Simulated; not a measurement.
# BeP3Pd: one candidate structure

Aim: relax BeP3Pd from this start, BaTiO3 type (P4/mmm, No. 123), and see where it ends.

Program: an electronic-structure code. Level of theory: DFT PBE, scalar-relativistic, plane waves, PAW. These are calculated values, not measurements.

## (1) Starting point

Symmetry: P4/mmm, No. 123, tetragonal system. The conventional cell has a = 3.979 Å, b = 3.979 Å, c = 3.997 Å, α = 90.00°, β = 90.00°, γ = 90.00°. Be (site symmetry 4/mmm) has 12 P at 2.81 to 2.82 Å in its first shell of neighbours. P (site symmetry 4/mmm) is surrounded by 2 Pd at 2.00 Å and 4 Be at 2.81 Å. P (site symmetry mmm) has 2 Pd at 1.99 Å and 4 Be at 2.82 Å in its first shell of neighbours. Around Pd (site symmetry 4/mmm) lie 6 P at 1.99 to 2.00 Å.

Structure file:

```
Be P Pd
1.0
     3.97928    0.00000    0.00000
     0.00000    3.97928    0.00000
     0.00000    0.00000    3.99739
Be P Pd
1 3 1
Cartesian
  0.0000 0.0000 0.0000
  1.9896 1.9896 0.0000
  1.9896 0.0000 1.9987
  0.0000 1.9896 1.9987
  1.9896 1.9896 1.9987
```

## (2) Quick check of gap, pressure and forces

The input, input.yaml:

```yaml
crystal:
  lattice:
    - [3.9792788725, 0.0, 0.0]
    - [0.0, 3.9792788725, 0.0]
    - [0.0, 0.0, 3.9973854967]
  atoms:
    - { symbol: Be, position: [0.0, 0.0, 0.0] }
    - { symbol: P, position: [0.5, 0.5, 0.0] }
    - { symbol: P, position: [0.5, 0.0, 0.5] }
    - { symbol: P, position: [0.0, 0.5, 0.5] }
    - { symbol: Pd, position: [0.5, 0.5, 0.5] }
basis:
  ecutwfc: 420
kpoints:
  mp_grid: { grid: [4, 4, 4] }
hamiltonian:
  xc: pbe
scf:
  occupations: { method: gaussian, width: 0.1 }
  lower_state_search: "off"
output:
  forces: true
  stress: true
  eigenvalues: true
```

Started as:

```
dft run input.yaml --threads 1 --pin off --max-ram 2560MiB --backend cpu --events-out ev --progress --plain --runs-dir out
```

Standard output (excerpt; [...] marks lines left out):

```text
[...]
SCF converged after 7 iterations
Free energy (F): -9318.700703 eV
[...]
E sigma→0 (E₀):  -9318.693366 eV
Entropy (-TS):   -0.014673 eV (-2.935 meV/atom)
Fermi energy:    14.271680 eV
[...]
--- Forces (eV/Å), atoms counted from 1 ---
  atom   1  Be    -0.00000000     0.00000000     0.00000000
  atom   2  P      0.00000000    -0.00000000     0.00000000
  atom   3  P     -0.00000000     0.00000000     0.00000000
  atom   4  P      0.00000000     0.00000000     0.00000000
  atom   5  Pd     0.00000000    -0.00000000     0.00000000
[...]
--- Stress (GPa, compression-positive) ---
       96.699847       0.000000       0.000000
        0.000000      96.699847       0.000000
        0.000000       0.000000      94.954255
  P = ⅓ Tr σ = 96.1180 GPa (961.180 kbar)
--- Band table (eV; the first three rows and the last of 18) ---
  k-point 0: bands = ["-74.7442", "-40.7235", "-40.7235", "-40.6943", "-2.0294", "0.8600", "0.9040", "5.7836", "5.8146", "5.8146", "7.5968", "7.6488", "7.6488", "11.3887", "11.4335", "12.6242", "13.6992", "13.7164", "13.7164", "15.1910", "15.2078", "15.2078", "20.2250"]
[...]
```

It took 1.9 s on 1 thread of Arm Neoverse V2, shared host; peak memory 0.31 GiB.

Read-out: pressure 96.1 GPa, largest force 0.00 eV/Å, gap on this mesh none (metal). Stress or forces are large, so a loose relaxation on a coarse mesh comes first.

## (3) A loose first relaxation

Changes to input.yaml since step 2:

```diff
@@ -24 +24,6 @@
   eigenvalues: true
+relax:
+  adjacent_minimum: "off"
+  f_tol: 0.04
+  max_steps: 70
+  cell: { stress_tol: 0.4 }
```

Started as:

```
dft run input.yaml --threads 1 --pin off --max-ram 2560MiB --backend cpu --events-out ev --progress --plain --runs-dir out
```

Standard output:

```text
Warning: RAYON_NUM_THREADS=1 ignored (pool sized by the plan → 1); use --threads N
Engine: dft, aarch64-unknown-linux-gnu
Pseudopotentials: kind: paw
Pseudopotential: Be, paw, valence charge 2, recommended cutoff 420 eV (normal), Be.paw
Pseudopotential: P, paw, valence charge 5, recommended cutoff 420 eV (normal), P.paw
Pseudopotential: Pd, paw, valence charge 18, recommended cutoff 420 eV (normal), Pd.paw
Functional definition: PBE
  parameter kappa = 0.804
  parameter beta = 0.06672455060314922
  exchange = pbe_x(kappa = kappa, mu = beta*pi^2/3)
  correlation = pbe_c(beta = beta)
Crystal: 5 atoms, lattice volume = 63.297 Å³
Basis set: ecut = 420 eV, 1237 PW (Γ), exchange–correlation on 54×54×54 points (8 copies of the dense FFT grid, shifted against one another)
Bands: 23, of which v1, the nominal top of the filled ones, is band 18 counted from 1 (17 counted from 0)
Symmetry: 16 space group operations
Space group: P4/mmm (ITA 123), of the structure as read, at distance tolerance 4.0e-5 Å
k-points: 18 of 64
Non-local potential: Be, projectors of the file, l = 0: 2, l = 1: 2, l = 2: 1
Non-local potential: P, projectors of the file, l = 0: 2, l = 1: 2, l = 2: 2
Non-local potential: Pd, projectors of the file, l = 0: 2, l = 1: 2, l = 2: 2, l = 3: 1
PAW form: soft (Blöchl's): semilocal exchange-correlation on the pseudo side does not see the compensation charge
PAW one-centre angular grid: Be, 110 points (default); XC on 64 Gauss nodes
PAW one-centre angular grid: P, 110 points (default); XC on 64 Gauss nodes
PAW one-centre angular grid: Pd, 590 points (default); XC on 64 Gauss nodes
Initial density: superposition of atomic densities (neutral atoms: chi_scale 0, normalization atom), corrected by the library's trained network
Initial wavefunctions: pseudopotential atomic-orbital guess
Functional: x = pbe(κ = 0.804, μ = 0.2195149727645171), c = pbe(β = 0.06672455060314922)
SCF iter   1: F=—  HF=-9318.723497 eV  |F-HF|=—  |Δ(HF+E_count)|=         —  Δρ=1.19e-2  dr2=8.64e-2  ethr=1.77e-3  ⟨swp⟩=7.6  Hψ=2285  notcnv=0
preconditioner: auto → Kerker (q_TF=auto, 2.472 Å⁻¹)  [metal: Δε(μ)=0.021 eV  Ē_g=9.807 eV  σ=0.100 eV  W_gap=0.12  n_scr=18 (ndim 8)  ℏωp=24.3 eV  f_vac=0.000  D(μ)=3.17/eV (n_scr^D=26)]
SCF iter   2: F=—  HF=-9318.703333 eV  |F-HF|=—  |Δ(HF+E_count)|=   2.02e-2  Δρ=3.95e-3  dr2=1.26e-2  ethr=2.47e-4  ⟨swp⟩=2.1  Hψ=800  notcnv=0  defer=2
SCF iter   3: F=—  HF=-9318.701567 eV  |F-HF|=—  |Δ(HF+E_count)|=   1.77e-3  Δρ=2.11e-3  dr2=4.06e-3  ethr=3.61e-5  ⟨swp⟩=1.4  Hψ=412  notcnv=0  defer=2
SCF iter   4: F=—  HF=-9318.700526 eV  |F-HF|=—  |Δ(HF+E_count)|=   1.04e-3  Δρ=2.22e-4  dr2=5.36e-5  ethr=1.16e-5  ⟨swp⟩=2.1  Hψ=496  notcnv=0  defer=2
SCF iter   5: F=—  HF=-9318.700703 eV  |F-HF|=—  |Δ(HF+E_count)|=   1.77e-4  Δρ=6.12e-5  dr2=1.85e-6  ethr=1.53e-7  ⟨swp⟩=2.1  Hψ=615  notcnv=0  defer=2
SCF iter   6: F=—  HF=-9318.700703 eV  |F-HF|=—  |Δ(HF+E_count)|=   4.49e-7  Δρ=1.18e-5  dr2=1.06e-7  ethr=5.28e-9  ⟨swp⟩=2.0  Hψ=629  notcnv=0  defer=2
SCF iter   7: F=-9318.700703 eV  HF=-9318.700703 eV  |F-HF|=1.16e-8  |Δ(HF+E_count)|=   8.74e-9  Δρ=4.12e-6  dr2=1.62e-8  ethr=2.86e-10  ⟨swp⟩=8.2  Hψ=1822  notcnv=0
SCF 1 converged in 7 iterations: F = -9318.700703 eV  dr2 = 1.62e-8
relax step   1: F+E_penalty+E_count = -9318.70070252 eV  Δ(F+E_penalty+E_count) = +0.000e0 eV  max|allowed force component| = 2.841e-28 eV/Å  Δτ_max = 0.0000 Å  P = +96.118 GPa  Ω = 63.297 Å³  (7 SCF iters, dr2 threshold 1.00e-7 eV, accepted)
Crystal: 5 atoms, lattice volume = 72.971 Å³
Basis set: ecut = 420 eV, 1367 PW (Γ), exchange–correlation on 54×54×54 points (8 copies of the dense FFT grid, shifted against one another)
Initial density: handed on by an earlier stage of this run
Initial wavefunctions: those handed on with the density
SCF iter   1: F=—  HF=-9323.315742 eV  |F-HF|=—  |Δ(HF+E_count)|=         —  Δρ=2.77e-2  dr2=1.49e0  ethr=3.10e-3  ⟨swp⟩=7.4  Hψ=2147  notcnv=0
preconditioner: auto → Resta (q_TF=auto, 2.414 Å⁻¹)  ε∞=7.3  [insulator: Δε(μ)=0.172 eV  Ē_g=8.967 eV  σ=0.100 eV  W_gap=0.77  n_scr=18 (ndim 8)  ℏωp=22.6 eV  f_vac=0.000  D(μ)=3.55/eV (n_scr^D=26)  ε∞_Penn≈7.3]
SCF iter   2: F=—  HF=-9323.034784 eV  |F-HF|=—  |Δ(HF+E_count)|=   2.81e-1  Δρ=1.12e-2  dr2=2.22e-1  ethr=3.10e-3  ⟨swp⟩=2.1  Hψ=639  notcnv=0  defer=9
preconditioner: auto → Kerker (q_TF=auto, 2.414 Å⁻¹)  [metal: Δε(μ)=0.007 eV  Ē_g=8.755 eV  σ=0.100 eV  W_gap=0.04  n_scr=18 (ndim 8)  ℏωp=22.6 eV  f_vac=0.000  D(μ)=7.29/eV (n_scr^D=88)]
SCF iter   3: F=—  HF=-9322.990459 eV  |F-HF|=—  |Δ(HF+E_count)|=   4.43e-2  Δρ=4.43e-3  dr2=9.39e-3  ethr=6.33e-4  ⟨swp⟩=2.4  Hψ=597  notcnv=0  defer=9
SCF iter   4: F=—  HF=-9322.989124 eV  |F-HF|=—  |Δ(HF+E_count)|=   1.34e-3  Δρ=1.60e-3  dr2=5.57e-3  ethr=2.68e-5  ⟨swp⟩=2.4  Hψ=791  notcnv=0  defer=9
SCF iter   5: F=—  HF=-9322.988300 eV  |F-HF|=—  |Δ(HF+E_count)|=   8.24e-4  Δρ=3.77e-4  dr2=9.57e-5  ethr=1.59e-5  ⟨swp⟩=1.8  Hψ=473  notcnv=0  defer=9
SCF iter   6: F=—  HF=-9322.988629 eV  |F-HF|=—  |Δ(HF+E_count)|=   3.29e-4  Δρ=1.28e-4  dr2=1.34e-5  ethr=2.73e-7  ⟨swp⟩=2.2  Hψ=651  notcnv=0  defer=9
SCF iter   7: F=—  HF=-9322.988627 eV  |F-HF|=—  |Δ(HF+E_count)|=   1.64e-6  Δρ=2.49e-5  dr2=5.00e-7  ethr=3.83e-8  ⟨swp⟩=1.6  Hψ=474  notcnv=0  defer=9
SCF iter   8: F=-9322.988627 eV  HF=-9322.988627 eV  |F-HF|=4.57e-8  |Δ(HF+E_count)|=   3.83e-8  Δρ=6.06e-6  dr2=5.45e-8  ethr=1.43e-9  ⟨swp⟩=8.1  Hψ=1820  notcnv=0
SCF 2 converged in 8 iterations: F = -9322.988627 eV  dr2 = 5.45e-8
relax step   2: F+E_penalty+E_count = -9322.98862718 eV  Δ(F+E_penalty+E_count) = -4.288e0 eV  max|allowed force component| = 4.265e-28 eV/Å  Δτ_max = 0.0000 Å  P = +51.075 GPa  Ω = 72.971 Å³  energy of the carried Pulay correction = -4.172e-3 eV  (8 SCF iters, dr2 threshold 5.00e-7 eV, accepted)
Crystal: 5 atoms, lattice volume = 83.416 Å³
Basis set: ecut = 420 eV, 1647 PW (Γ), exchange–correlation on 54×54×54 points (8 copies of the dense FFT grid, shifted against one another)
iter 1 solved again at ethr=2.39e-3 eV; its pass at ethr=3.10e-3 eV (dr2=8.36e-1 eV) is discarded
SCF iter   1: F=—  HF=-9325.542205 eV  |F-HF|=—  |Δ(HF+E_count)|=         —  Δρ=2.01e-2  dr2=8.42e-1  ethr=2.39e-3  ⟨swp⟩=1.1  Hψ=2687  notcnv=0
preconditioner: auto → Kerker (q_TF=auto, 2.361 Å⁻¹)  [metal: Δε(μ)=0.080 eV  Ē_g=7.981 eV  σ=0.100 eV  W_gap=0.41  n_scr=18 (ndim 8)  ℏωp=21.1 eV  f_vac=0.000  D(μ)=3.40/eV (n_scr^D=26)]
SCF iter   2: F=—  HF=-9325.406852 eV  |F-HF|=—  |Δ(HF+E_count)|=   1.35e-1  Δρ=9.76e-3  dr2=2.36e-1  ethr=2.39e-3  ⟨swp⟩=2.0  Hψ=511  notcnv=0
preconditioner: auto → Resta (q_TF=auto, 2.361 Å⁻¹)  ε∞=8.2  [insulator: Δε(μ)=0.122 eV  Ē_g=7.850 eV  σ=0.100 eV  W_gap=0.61  n_scr=18 (ndim 8)  ℏωp=21.1 eV  f_vac=0.000  D(μ)=3.55/eV (n_scr^D=26)  ε∞_Penn≈8.2]
SCF iter   3: F=—  HF=-9325.348615 eV  |F-HF|=—  |Δ(HF+E_count)|=   5.82e-2  Δρ=2.06e-3  dr2=1.06e-2  ethr=6.75e-4  ⟨swp⟩=2.1  Hψ=635  notcnv=0  defer=6
SCF iter   4: F=—  HF=-9325.346415 eV  |F-HF|=—  |Δ(HF+E_count)|=   2.20e-3  Δρ=6.68e-4  dr2=4.72e-4  ethr=3.02e-5  ⟨swp⟩=2.0  Hψ=620  notcnv=0  defer=6
SCF iter   5: F=—  HF=-9325.346534 eV  |F-HF|=—  |Δ(HF+E_count)|=   1.19e-4  Δρ=2.65e-4  dr2=1.69e-4  ethr=1.35e-6  ⟨swp⟩=2.3  Hψ=595  notcnv=0  defer=6
SCF iter   6: F=—  HF=-9325.346508 eV  |F-HF|=—  |Δ(HF+E_count)|=   2.60e-5  Δρ=5.02e-5  dr2=4.28e-6  ethr=4.83e-7  ⟨swp⟩=2.1  Hψ=497  notcnv=0  defer=6
SCF iter   7: F=-9325.346507 eV  HF=-9325.346507 eV  |F-HF|=1.82e-7  |Δ(HF+E_count)|=   7.66e-7  Δρ=1.72e-5  dr2=4.24e-7  ethr=1.43e-9  ⟨swp⟩=9.3  Hψ=2066  notcnv=0
SCF 3 converged in 7 iterations: F = -9325.346507 eV  dr2 = 4.24e-7
relax step   3: F+E_penalty+E_count = -9325.34650726 eV  Δ(F+E_penalty+E_count) = -2.358e0 eV  max|allowed force component| = 3.986e-29 eV/Å  Δτ_max = 0.0000 Å  P = +23.341 GPa  Ω = 83.416 Å³  energy of the carried Pulay correction = -8.064e-3 eV  (7 SCF iters, dr2 threshold 5.00e-7 eV, accepted)
[... 12 lines left out ...]
relax step   4: F+E_penalty+E_count = -9326.26307291 eV  Δ(F+E_penalty+E_count) = -9.166e-1 eV  max|allowed force component| = 6.984e-29 eV/Å  Δτ_max = 0.0000 Å  P = +4.207 GPa  Ω = 94.794 Å³  energy of the carried Pulay correction = -1.173e-2 eV  (7 SCF iters, dr2 threshold 5.00e-7 eV, accepted)
[... 11 lines left out ...]
relax step   5: F+E_penalty+E_count = -9326.30580639 eV  Δ(F+E_penalty+E_count) = -4.273e-2 eV  max|allowed force component| = 1.984e-28 eV/Å  Δτ_max = 0.0000 Å  P = +0.634 GPa  Ω = 97.722 Å³  energy of the carried Pulay correction = -1.259e-2 eV  (6 SCF iters, dr2 threshold 5.00e-7 eV, accepted)
[... 12 lines left out ...]
relax step   6: F+E_penalty+E_count = -9326.30674804 eV  Δ(F+E_penalty+E_count) = -9.417e-4 eV  max|allowed force component| = 4.863e-28 eV/Å  Δτ_max = 0.0000 Å  P = -0.001 GPa  Ω = 98.280 Å³  energy of the carried Pulay correction = -1.275e-2 eV  (6 SCF iters, dr2 threshold 5.00e-7 eV, accepted)
[... 11 lines left out ...]
relax step   7: F+E_penalty+E_count = -9326.49738715 eV  Δ(F+E_penalty+E_count) = -1.906e-1 eV  max|allowed force component| = 5.266e-28 eV/Å  Δτ_max = 0.0000 Å  P = +2.832 GPa  Ω = 98.280 Å³  stress off target by 2.84e0 GPa  SCF on the basis re-selected at this cell (its energy is not comparable with the rows above)  (6 SCF iters)
[... 11 lines left out ...]
relax step   8: F+E_penalty+E_count = -9326.52419747 eV  Δ(F+E_penalty+E_count) = -2.681e-2 eV  max|allowed force component| = 3.193e-28 eV/Å  Δτ_max = 0.0000 Å  P = +0.628 GPa  Ω = 100.856 Å³  energy of the carried Pulay correction = -5.743e-4 eV  (6 SCF iters, dr2 threshold 5.00e-7 eV, accepted)
[... 11 lines left out ...]
relax step   9: F+E_penalty+E_count = -9326.52556362 eV  Δ(F+E_penalty+E_count) = -1.366e-3 eV  max|allowed force component| = 1.523e-29 eV/Å  Δτ_max = 0.0000 Å  P = +0.023 GPa  Ω = 101.638 Å³  energy of the carried Pulay correction = -7.842e-4 eV  (6 SCF iters, dr2 threshold 5.00e-7 eV, accepted)
iter 1 solved again at ethr=1.33e-7 eV; its pass at ethr=3.10e-3 eV (dr2=4.65e-5 eV) is discarded
SCF iter   1: F=—  HF=-9326.526087 eV  |F-HF|=—  |Δ(HF+E_count)|=         —  Δρ=1.08e-4  dr2=4.70e-7  ethr=1.33e-7  ⟨swp⟩=4.6  Hψ=3548  notcnv=0
preconditioner: auto → Kerker (q_TF=auto, 2.284 Å⁻¹)  [metal: Δε(μ)=0.138 eV  Ē_g=6.608 eV  σ=0.100 eV  W_gap=0.48  n_scr=18 (ndim 8)  ℏωp=19.1 eV  f_vac=0.000  D(μ)=6.02/eV (n_scr^D=56)]
SCF iter   2: F=—  HF=-9326.526190 eV  |F-HF|=—  |Δ(HF+E_count)|=   1.03e-4  Δρ=5.49e-5  dr2=1.21e-7  ethr=1.34e-9  ⟨swp⟩=3.3  Hψ=883  notcnv=0
iter 3 did not close the SCF: its close was put off for the readings that it lacked (scf_convergence_deferred on its scf_iter line)
SCF iter   3: F=-9326.526213 eV  HF=-9326.526212 eV  |F-HF|=1.82e-7  |Δ(HF+E_count)|=   2.22e-5  Δρ=5.25e-6  dr2=1.70e-9  ethr=3.45e-10  ⟨swp⟩=2.3  Hψ=755  notcnv=0
iter 4 did not close the SCF: its close was put off for the readings that it lacked (scf_convergence_deferred on its scf_iter line)
SCF iter   4: F=-9326.526213 eV  HF=-9326.526213 eV  |F-HF|=6.18e-11  |Δ(HF+E_count)|=   1.82e-7  Δρ=3.63e-7  dr2=1.00e-10  ethr=4.85e-12  ⟨swp⟩=2.2  Hψ=689  notcnv=0
iter 5 did not close the SCF: its close was put off for the readings that it lacked (scf_convergence_deferred on its scf_iter line)
SCF iter   5: F=-9326.526213 eV  HF=-9326.526213 eV  |F-HF|=1.82e-12  |Δ(HF+E_count)|=  7.46e-11  Δρ=6.72e-8  dr2=7.43e-12  ethr=1.00e-12  ⟨swp⟩=1.4  Hψ=467  notcnv=0
SCF iter   6: F=-9326.526213 eV  HF=-9326.526213 eV  |F-HF|=0.00e0  |Δ(HF+E_count)|=  1.82e-12  Δρ=2.09e-8  dr2=8.02e-13  ethr=1.00e-12  ⟨swp⟩=3.8  Hψ=1360  notcnv=0
SCF 10 converged in 6 iterations: F = -9326.526213 eV  dr2 = 8.02e-13
relax step  10: F+E_penalty+E_count = -9326.52621263 eV  Δ(F+E_penalty+E_count) = -6.490e-4 eV  max|allowed force component| = 1.048e-29 eV/Å  Δτ_max = 0.0000 Å  P = +0.012 GPa  Ω = 101.638 Å³  stress off target by 2.36e-2 GPa  SCF on the basis re-selected at this cell (its energy is not comparable with the rows above)  (6 SCF iters)
basis re-selected at this cell: Δ(F+E_penalty+E_count) = -6.490e-4 eV, ΔP = -0.011 GPa vs the last step (what re-selecting the basis moved, of the pressure what is left beyond the Pulay correction that the steps carried, after the strain that the cell walked since its last selection, with what the two solves' SCF thresholds leave and, on support functions, any second-order correction that the steps lacked; it is no measure of the basis error at this ecutwfc). This SCF's stress stands 2.36e-2 GPa from its target on what of the cell is left free (relax.cell.stress_tol is 4.00e-1 GPa) and its largest allowed force component is 1.05e-29 eV/Å (relax.f_tol is 4.00e-2 eV/Å): within both
SCF converged after 6 iterations
Free energy (F): -9326.526213 eV
Harris-Foulkes:  -9326.526213 eV  (|F-HF|=0.00e0)
Internal energy: -9326.496088 eV  (E = F + TS)
E sigma→0 (E₀):  -9326.511150 eV
Entropy (-TS):   -0.030125 eV (-6.025 meV/atom)
Fermi energy:    7.038570 eV
--- Per-component energies (eV) ---
  E_band       = -369.809004
  E_kinetic    = 728.561785
  E_local      = -4084.435684  (includes V_loc(G=0)·N_el)
  E_nonlocal   = 322.493445
  E_hartree    = 1710.260869
  E_xc         = -364.292885
  E_vxc        = -403.699300  (∫ρ·V_xc dr)
  E_paw        = -5517.311388  (= ΣΔE_a)
  E_vpaw       = -353.251149  (= ΣTr[D̂ρ^β])
  E_aug_tail   = 0.000219  (compensation charges beyond the density's cutoff)
  E_ewald      = -2121.772449
  E_smearing   = -0.030125  (= −TS)
  E_closure    = 0.000000  (closes the sum)
  Σ components = -9326.526213   (vs F -9326.526213, Δ=0.00e0)
--- Forces (eV/Å), atoms counted from 1 ---
  atom   1  Be     0.00000000     0.00000000     0.00000000
  atom   2  P      0.00000000    -0.00000000     0.00000000
  atom   3  P     -0.00000000     0.00000000     0.00000000
  atom   4  P      0.00000000    -0.00000000     0.00000000
  atom   5  Pd     0.00000000    -0.00000000     0.00000000
  max |Σ_I F_I| component: 1.38e-29 eV/Å
--- Stress (GPa, compression-positive) ---
        0.006166       0.000000       0.000000
        0.000000       0.006166       0.000000
        0.000000       0.000000       0.023600
  P = ⅓ Tr σ = 0.0120 GPa (0.120 kbar)
--- Band table (eV; the first three rows and the last of 18) ---
  k-point 0: bands = ["-78.7583", "-44.5299", "-44.5299", "-44.5173", "-5.3533", "-3.0046", "-2.9862", "2.6997", "2.7146", "2.7146", "2.8648", "2.8822", "2.8822", "4.6491", "4.6637", "5.6294", "6.8770", "6.8825", "6.8825", "7.5060", "7.5060", "7.5103", "11.9322"]
  k-point 1: bands = ["-78.7583", "-44.5299", "-44.5299", "-44.5178", "-5.0672", "-3.0689", "-2.9748", "1.5154", "2.3304", "2.3304", "2.7077", "3.3509", "3.3509", "4.5440", "4.6949", "6.3676", "6.8762", "6.8762", "7.0453", "7.3636", "7.4466", "7.4466", "11.0674"]
  k-point 2: bands = ["-78.7583", "-44.5299", "-44.5299", "-44.5182", "-4.6715", "-3.2743", "-2.9444", "0.7609", "2.1527", "2.1527", "2.7157", "3.6356", "3.6356", "4.0486", "4.7414", "5.9349", "6.6963", "6.6963", "7.3077", "7.5577", "7.5577", "8.8429", "9.9297"]
  k-point 17: bands = ["-78.7582", "-44.5307", "-44.5307", "-44.5182", "-2.8870", "-2.8870", "-2.8674", "0.3416", "0.8261", "0.8596", "1.2476", "1.2742", "1.2742", "5.2839", "5.3222", "5.3222", "5.3252", "8.8910", "8.8910", "8.9067", "12.3097", "12.3369", "12.3590"]
--- Relaxed structure (8 steps of the walk, 8 accepted, 2 SCFs on fresh bases) ---
  F+E_penalty+E_count = -9326.52621263 eV   max|allowed force component| = 1.048e-29 eV/Å   (the final SCF, on the basis selected at the relaxed cell)
  cell:  # Å, volume = 101.6376 Å³
    - [4.6609549920192075, -3.846035269146393e-34, 0.0]
    - [-3.846035269146393e-34, 4.6609549920192075, 0.0]
    - [0.0, 0.0, 4.678477156305498]
  atoms:
    - { symbol: Be, position: [3.4920015587444482e-34, -1.3558180639707256e-34, 0.0] }
    - { symbol: P, position: [0.5, 0.5, 0.0] }
    - { symbol: P, position: [0.5, 2.5151393863625608e-34, 0.5] }
    - { symbol: P, position: [3.4852515804752915e-34, 0.5, 0.5] }
    - { symbol: Pd, position: [0.5, 0.5, 0.5] }
```

It took 25 s on 1 thread of Arm Neoverse V2, shared host; peak memory 0.36 GiB.

The steps of the relaxation:

| step | E - E(step 1) (eV/cell) | largest force component (eV/Å) | pressure (GPa) | volume (Å³) |
| --- | --- | --- | --- | --- |
| 1 | 0.0000 | 0.0000 | 96.12 | 63.30 |
| 2 | -4.2879 | 0.0000 | 51.08 | 72.97 |
| 3 | -6.6458 | 0.0000 | 23.34 | 83.42 |
| 4 | -7.5624 | 0.0000 | 4.21 | 94.79 |
| 5 | -7.6051 | 0.0000 | 0.63 | 97.72 |
| 6 | -7.6060 | 0.0000 | 0.00 | 98.28 |
| 7 | -7.7967 | 0.0000 | 2.83 | 98.28 |
| 8 | -7.8235 | 0.0000 | 0.63 | 100.86 |
| 9 | -7.8249 | 0.0000 | 0.02 | 101.64 |
| 10 | -7.8255 | 0.0000 | 0.01 | 101.64 |

Step 1 is the start. Steps 7, 10 each repeat the geometry before them on a plane-wave basis chosen anew, so the energy can jump there without any move.

|  | before | after | change |
| --- | --- | --- | --- |
| a (Å) | 3.979 | 4.661 | +17.1 % |
| b (Å) | 3.979 | 4.661 | +17.1 % |
| c (Å) | 3.997 | 4.678 | +17.0 % |
| volume (Å³/atom) | 12.66 | 20.33 | +60.6 % |
| shortest distance (Å) | 1.990 | 2.330 | +17.1 % |
| space group (0.01 Å) | P4/mmm | P4/mmm | same |

The run keeps the 16 symmetry operations of the start, so it could not have lowered the symmetry.

(Part 1 of 2 ends here.)
